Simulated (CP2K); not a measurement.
# CH5B2ClF− (SMILES C[BH2-]B(F)Cl) at IPEA1-xTB

Aim: the vertical electron affinity of CH5B2ClF− at IPEA1-xTB, from 2 runs. 

Program for the calculation: CP2K 2026.2.

4 further runs of the same task are left out: 4 set aside as unsound or not needed.

## 1. The system as given

CH5B2ClF− has 10 atoms, charge -1, and is taken as a singlet. SMILES: `C[BH2-]B(F)Cl`. The shape is that of a GFN2-xTB optimisation. This is one conformer, not always the lowest.

Bond lengths: C1–B2 1.654 Å, B2–B3 1.679 Å, B3–F4 1.348 Å, B3–Cl5 1.800 Å, C1–H6 1.093 Å, C1–H7 1.093 Å, C1–H8 1.093 Å, B2–H9 1.217 Å, B2–H10 1.229 Å. Some angles: C1–B2–B3 113.0°, B2–B3–F4 127.3°, B2–B3–Cl5 125.0°, F4–B3–Cl5 107.3°, C1–B2–H9 110.2°, C1–B2–H10 108.7°, B3–B2–H9 113.5°, B3–B2–H10 104.2°, B2–C1–H6 112.0°, B2–C1–H7 112.1°.

## 2. Energy and forces at IPEA1-xTB

File job.inp:

```
&GLOBAL
 PROJECT job
 RUN_TYPE ENERGY_FORCE
 PRINT_LEVEL MEDIUM
&END GLOBAL
&FORCE_EVAL
 METHOD QUICKSTEP
 &DFT
  CHARGE -1
  ! Quickstep
  &QS
   METHOD XTB
   EPS_DEFAULT 1.0E-10
   &XTB
    GFN_TYPE TBLITE
    &TBLITE
     METHOD IPEA1
    &END TBLITE
    CHECK_ATOMIC_CHARGES F
   &END XTB
  &END QS
  &POISSON
   PERIODIC NONE
   POISSON_SOLVER ANALYTIC
  &END POISSON
  &SCF
   SCF_GUESS ATOMIC
   EPS_SCF 1.0E-06
   MAX_SCF 150
   ADDED_MOS 8
   &DIAGONALIZATION
    ALGORITHM STANDARD
   &END DIAGONALIZATION
   &MIXING
    METHOD DIRECT_P_MIXING
    ALPHA 0.4
   &END MIXING
  &END SCF
  ! extra output
  &PRINT
   &MOMENTS
    PERIODIC F
    REFERENCE COM
    MAX_MOMENT 1
   &END MOMENTS
   &MO ON
    ENERGIES T
    OCCUPATION_NUMBERS T
    NDIGITS 6
    &EACH
     QS_SCF 0
    &END EACH
    ADD_LAST NUMERIC
   &END MO
   &HIRSHFELD OFF
   &END HIRSHFELD
  &END PRINT
 &END DFT
 &SUBSYS
  &CELL
   ABC 15.2 15.6 16.8
   PERIODIC NONE
  &END CELL
  &COORD
   C      7.034630     8.139240    10.006270
   B      8.072830     8.537200     8.781150
   B      8.249640     7.312680     7.645570
   F      8.062730     5.991030     7.833010
   Cl     8.920400     7.529860     5.989100
   H      7.283010     7.175620    10.457370
   H      7.045300     8.878480    10.810900
   H      6.000520     8.067110     9.659390
   H      7.759860     9.608970     8.295820
   H      9.199480     8.677800     9.250810
  &END COORD
 &END SUBSYS
 &PRINT
  &FORCES ON
  &END FORCES
 &END PRINT
&END FORCE_EVAL
```

Command:

```bash
$ OMP_NUM_THREADS=1 cp2k.psmp -i job.inp -o job.out
```

Standard output:

```text
CP2K| version string:                                       CP2K version 2026.2
[...]
 GLOBAL| Method name                                                        CP2K
[...]
 GLOBAL| Run type                                                   ENERGY_FORCE
[...]
                             - Atoms:                                         10
[...]
                             - Spherical basis functions:                     39
[...]
 Number of electrons:                                                         30
[...]
  *** SCF run converged in    13 steps ***
[...]
  Fermi energy:                                                -0.13080223137777
[...]
 TB_DIPOLE| Moment [Debye]          0.56821925      -2.69297510      -3.08665260
 TB_DIPOLE| Derivative [a.u.]       0.00000000       0.00000000       0.00000000
[...]
 ENERGY| Total FORCE_EVAL ( QS ) energy [hartree]            -18.592189219609541
 FORCES| Atomic forces [hartree/bohr]
 FORCES|   Atom     x               y               z               |f|
 FORCES|      1  6.93349646E-04 -1.59164111E-03 -3.02339203E-03   3.48639564E-03
 FORCES|      2  8.36638663E-03  1.42058102E-02  2.74496986E-03   1.67133578E-02
 FORCES|      3  1.06442661E-02 -1.10424561E-02 -2.89770078E-02   3.27857167E-02
 FORCES|      4 -9.90309517E-05  5.72090584E-03 -1.38241621E-03   5.88639494E-03
 FORCES|      5 -8.11184045E-03 -4.52348959E-03  1.80058658E-02   2.02601855E-02
 FORCES|      6 -1.41442811E-03 -3.83769527E-03  4.55484915E-03   6.12169606E-03
 FORCES|      7 -8.23804170E-04  3.34268585E-03  5.57336971E-03   6.55092756E-03
 FORCES|      8 -5.21285301E-03 -1.10436240E-03  1.39661569E-03   5.50853775E-03
 FORCES|      9  1.27613904E-03 -2.39881041E-03  1.77348041E-03   3.24469644E-03
 FORCES|     10 -5.31818469E-03  1.22905300E-03 -6.66334615E-04   5.49887820E-03
 FORCES| Sum     1.62196645E-16 -3.98769559E-16 -3.74049750E-17
 FORCES| Total atomic force                                       4.32115777E-16
[...]
```

Wall time 1 s (1 thread of AMD EPYC 7R43 (Zen 3), shared host); peak memory 0.18 GiB.

## 3. Doublet [CH5B2ClF]2−

File gas.inp:

```
&GLOBAL
 PROJECT gas
 RUN_TYPE ENERGY_FORCE
 PRINT_LEVEL MEDIUM
&END

&FORCE_EVAL
 METHOD QUICKSTEP
 &DFT
  CHARGE -2
  MULTIPLICITY 2
  UKS T
  &QS
   METHOD XTB
   EPS_DEFAULT 1.0E-10
   &XTB
    GFN_TYPE TBLITE
    &TBLITE
     METHOD IPEA1
    &END
    CHECK_ATOMIC_CHARGES F
   &END
  &END
  &POISSON
   PERIODIC NONE
   POISSON_SOLVER ANALYTIC
  &END
  &SCF
   SCF_GUESS ATOMIC
   EPS_SCF 1.0E-06
   MAX_SCF 150
   ADDED_MOS 4
   &DIAGONALIZATION
    ALGORITHM STANDARD
   &END
   &MIXING
    METHOD DIRECT_P_MIXING
    ALPHA 0.4
   &END
   &SMEAR ON
    METHOD FERMI_DIRAC
    ELECTRONIC_TEMPERATURE [K] 300
   &END
  &END
  &PRINT
   &MOMENTS
    PERIODIC F
    REFERENCE COM
    MAX_MOMENT 1
   &END
   &MO ON
    ENERGIES T
    OCCUPATION_NUMBERS T
    NDIGITS 6
    &EACH
     QS_SCF 0
    &END
    ADD_LAST NUMERIC
   &END
   &HIRSHFELD OFF
   &END
  &END
 &END
 &SUBSYS
  &CELL
   ABC 15.2 15.6 16.8
   PERIODIC NONE
  &END
  &COORD
   C      7.034630     8.139240    10.006270
   B      8.072830     8.537200     8.781150
   B      8.249640     7.312680     7.645570
   F      8.062730     5.991030     7.833010
   Cl     8.920400     7.529860     5.989100
   H      7.283010     7.175620    10.457370
   H      7.045300     8.878480    10.810900
   H      6.000520     8.067110     9.659390
   H      7.759860     9.608970     8.295820
   H      9.199480     8.677800     9.250810
  &END
 &END
 &PRINT
  &FORCES ON
  &END
 &END
&END
```

Command:

```bash
$ OMP_NUM_THREADS=1 cp2k.psmp gas.inp > gas.out
```

Standard output:

```text
CP2K| version string:                                       CP2K version 2026.2
[...]
 GLOBAL| Method name                                                        CP2K
[...]
 GLOBAL| Run type                                                   ENERGY_FORCE
[...]
                             - Atoms:                                         10
[...]
                             - Spherical basis functions:                     39
[...]
 Number of electrons:                                                         16
[...]
  *** SCF run converged in    20 steps ***
[...]
  Fermi energy:                                                 0.07566965735607
[...]
 TB_DIPOLE| Moment [Debye]          2.35398537      -4.71214999      -6.92456492
 TB_DIPOLE| Derivative [a.u.]       0.00000000       0.00000000       0.00000000
[...]
 ENERGY| Total FORCE_EVAL ( QS ) energy [hartree]            -18.602641400019213
 FORCES| Atomic forces [hartree/bohr]
 FORCES|   Atom     x               y               z               |f|
 FORCES|      1  1.34210848E-03 -5.38377274E-04 -3.66405088E-03   3.93908290E-03
 FORCES|      2  2.16008713E-02  1.35823722E-02  5.33385974E-03   2.60677681E-02
 FORCES|      3 -2.56950662E-02  2.72401531E-02 -3.26896144E-02   4.97078793E-02
 FORCES|      4  4.63006215E-03 -4.71396481E-02  9.92470881E-03   4.83950798E-02
 FORCES|      5  9.08816755E-03 -1.35488914E-03 -8.49939638E-03   1.25167988E-02
 FORCES|      6 -2.23614849E-03 -4.77269077E-03  6.28468867E-03   8.20221000E-03
 FORCES|      7 -2.73450393E-03  4.05459082E-03  8.31752203E-03   9.64875076E-03
 FORCES|      8 -7.93895697E-03 -1.01854979E-03  2.50730682E-03   8.38755441E-03
 FORCES|      9  1.64893167E-03 -1.00266539E-05  1.35765480E-03   2.13595476E-03
 FORCES|     10  2.94534501E-04  9.95706556E-03  1.11273208E-02   1.49347639E-02
 FORCES| Sum     8.51640806E-17 -2.08166817E-16  8.84708973E-17
 FORCES| Total atomic force                                       2.41688734E-16
[...]
```

Run time: 1.1 s. Hardware: 1 thread of AMD EPYC 7R43 (Zen 3), shared host; peak memory 0.19 GiB.

## 4. Outcome

Level: IPEA1-xTB.

```
                                                quantity         value
                         singlet CH5B2ClF−: total energy  -18.59219 Eh
                          singlet CH5B2ClF−: HOMO energy      -8.41 eV
                          singlet CH5B2ClF−: LUMO energy      -2.66 eV
                        singlet CH5B2ClF−: HOMO–LUMO gap       5.74 eV
             singlet CH5B2ClF−: largest force on an atom    1.686 eV/Å
                      doublet [CH5B2ClF]2−: total energy  -18.60264 Eh
doublet [CH5B2ClF]2−: HOMO energy (highest over α and β)       1.90 eV
 doublet [CH5B2ClF]2−: LUMO energy (lowest over α and β)       2.23 eV
          doublet [CH5B2ClF]2−: largest force on an atom    2.556 eV/Å
     vertical electron affinity (to the doublet dianion)      0.284 eV
```

**Reading.** The largest force (singlet CH5B2ClF−) is 1.69 eV/Å: the shape isn't a stationary point for this species at this level. A minimal valence basis can't be trusted even for the sign of an electron affinity. No empirical shift is applied, and without it xTB methods put this difference several eV too high. The HOMO (doublet [CH5B2ClF]2−) lies at positive energy, 1.90 eV: the electron is unbound at this level or held by a compact basis; values depend on the basis.
